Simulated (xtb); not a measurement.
# BH2S2F (SMILES FB(S)S) at GFN0-xTB

Aim: the electronic atomisation energy of BH2S2F at GFN0-xTB, from 5 runs. 

The calculation is run with xtb 6.7.1.

9 further runs of the same task are left out: 9 set aside as unsound or not needed.

## Step 1: The molecule

BH2S2F has 6 atoms, charge 0, and is taken as a singlet. As SMILES, `FB(S)S`. The coordinates come from a PBE0-D4/def2-TZVP relaxation. This is one conformer, not always the lowest.

Bond lengths: F1–B2 1.328 Å, B2–S3 1.805 Å, B2–S4 1.805 Å, S3–H5 1.343 Å, S4–H6 1.343 Å. Angles: F1–B2–S3 120.5°, F1–B2–S4 120.5°, S3–B2–S4 119.0°, B2–S3–H5 94.6°, B2–S4–H6 94.6°.

## Step 2: Energy and gradient at GFN0-xTB

The input, xtb.inp:

```
$chrg 0
$spin 0
$end
```

The input, input.xyz:

```xyz
6

F     -0.45690    -0.76590     1.01290
B     -0.00100    -0.02380     0.01010
S      1.75520    -0.02680    -0.40810
S     -1.12790     1.00370    -0.95620
H      2.09390    -0.89680     0.55780
H     -2.22110     0.64550    -0.26250
```

Command:

```console
$ xtb --gfn 0 --grad -I xtb.inp -- input.xyz > run.log 2> xtb.err
```

Log:

```text
* xtb version 6.7.1
[...]
          :  # basis functions                  32          :
[...]
          :  # electrons                        24          :
[...]
 Zeroth order Hamiltonian       ...        0 min,  0.000 sec ( 12.597%)
[...]
         ::                     SUMMARY                     ::
         :::::::::::::::::::::::::::::::::::::::::::::::::::::
         :: total energy             -12.874317942092 Eh    ::
         :: gradient norm              0.048795328659 Eh/a0 ::
         :: HOMO-LUMO gap              5.131246708791 eV    ::
         ::.................................................::
         :: H0 energy                -12.908534851279 Eh    ::
         :: repulsion energy           0.069812875966 Eh    ::
         :: electrostat energy        -0.024536723337 Eh    ::
         :: -> Gsolv                   0.000000000000 Eh    ::
         ::    -> Gsasa                0.000000000000 Eh    ::
         ::    -> Gshift               0.000000000000 Eh    ::
         :: dispersion energy         -0.001405403850 Eh    ::
         :: short-range corr.         -0.009653839592 Eh    ::
         :: add. restraining           0.000000000000 Eh    ::
         :: total charge              -0.000000000000 e     ::
         :::::::::::::::::::::::::::::::::::::::::::::::::::::
[...]
        12        2.0000           -0.4079853             -11.1018 (HOMO)
        13                         -0.2194155              -5.9706 (LUMO)
[...]
          | TOTAL ENERGY              -12.874317942092 Eh   |
          | GRADIENT NORM               0.048795328659 Eh/α |
          | HOMO-LUMO GAP               5.131246708791 eV   |
           -------------------------------------------------
[...]
```

Standard error:

```text
normal termination of xtb
```

Wall time 0.025 s (1 thread of Intel Xeon 6975P-C (Granite Rapids), shared host).

## Step 3: The B atom: a single-point energy at GFN0-xTB

The input, .CHRG:

```
0
```

The input, .UHF:

```
1
```

The input, input.xyz:

```xyz
1
B
B      0.000000     0.000000     0.000000
```

Run the same way, it converges to -1.11287 Eh (log not shown).

## Step 4: The F atom: a single-point energy at GFN0-xTB

The input, coord:

```
$coord angs
     0.0000000     0.0000000     0.0000000  F
$end
```

Run the same way, it converges to -3.78100 Eh (log not shown).

## Step 5: The H atom: a single-point energy at GFN0-xTB

The input, detailed.inp:

```
$chrg 0
$spin 1
$end
```

The input, mol.coord:

```
$coord
      0.000000000000      0.000000000000      0.000000000000  h
$end
```

Run the same way, it converges to -0.43814 Eh (log not shown).

## Step 6: The S atom: a single-point energy at GFN0-xTB

The input, xtb.inp:

```
$chrg 0
$spin 2
$end
```

The input, coord:

```
$coord angs
     0.0000000     0.0000000     0.0000000  S
$end
```

Run the same way, it converges to -3.12779 Eh (log not shown).

## Step 7: Results

At GFN0-xTB:

| quantity | value |
| --- | --- |
| molecule: total energy | -12.87432 Eh |
| molecule: dipole moment | 2.24 D |
| molecule: HOMO energy | -11.10 eV |
| molecule: LUMO energy | -5.97 eV |
| molecule: HOMO–LUMO gap | 5.13 eV |
| molecule: dispersion energy | -3.69 kJ/mol |
| molecule: largest force on an atom | 1.961 eV/Å |
| molecule: mean polarisability (D4 model) | 58.0 bohr³ |
| B atom: total energy | -1.11287 Eh |
| B atom: dipole moment | 0.00 D |
| B atom: HOMO energy (partly filled) | -7.18 eV |
| B atom: LUMO energy | -7.18 eV |
| B atom: mean polarisability (D4 model) | 22.1 bohr³ |
| F atom: total energy | -3.78100 Eh |
| F atom: dipole moment | 0.00 D |
| F atom: HOMO energy (partly filled) | -12.10 eV |
| F atom: mean polarisability (D4 model) | 3.6 bohr³ |
| H atom: total energy | -0.43814 Eh |
| H atom: dipole moment | 0.00 D |
| H atom: HOMO energy (partly filled) | -11.92 eV |
| H atom: mean polarisability (D4 model) | 5.0 bohr³ |
| S atom: total energy | -3.12779 Eh |
| S atom: dipole moment | 0.00 D |
| S atom: HOMO energy (partly filled) | -11.19 eV |
| S atom: LUMO energy | -0.84 eV |
| S atom: mean polarisability (D4 model) | 19.6 bohr³ |
| electronic atomisation energy | 23.091 eV |

**Reading.** The method runs without spin polarisation, so open shells lack the exchange term that lowers high spin: such energies come out too high. The largest force (molecule) is 1.96 eV/Å: the shape isn't a stationary point for this species at this level. Taking the molecule apart into free atoms costs 23.09 eV (2228 kJ/mol), before zero-point energy and without spin-orbit coupling. Tight-binding and semi-empirical models aren't fitted to free atoms, so this value can be far from the true one.
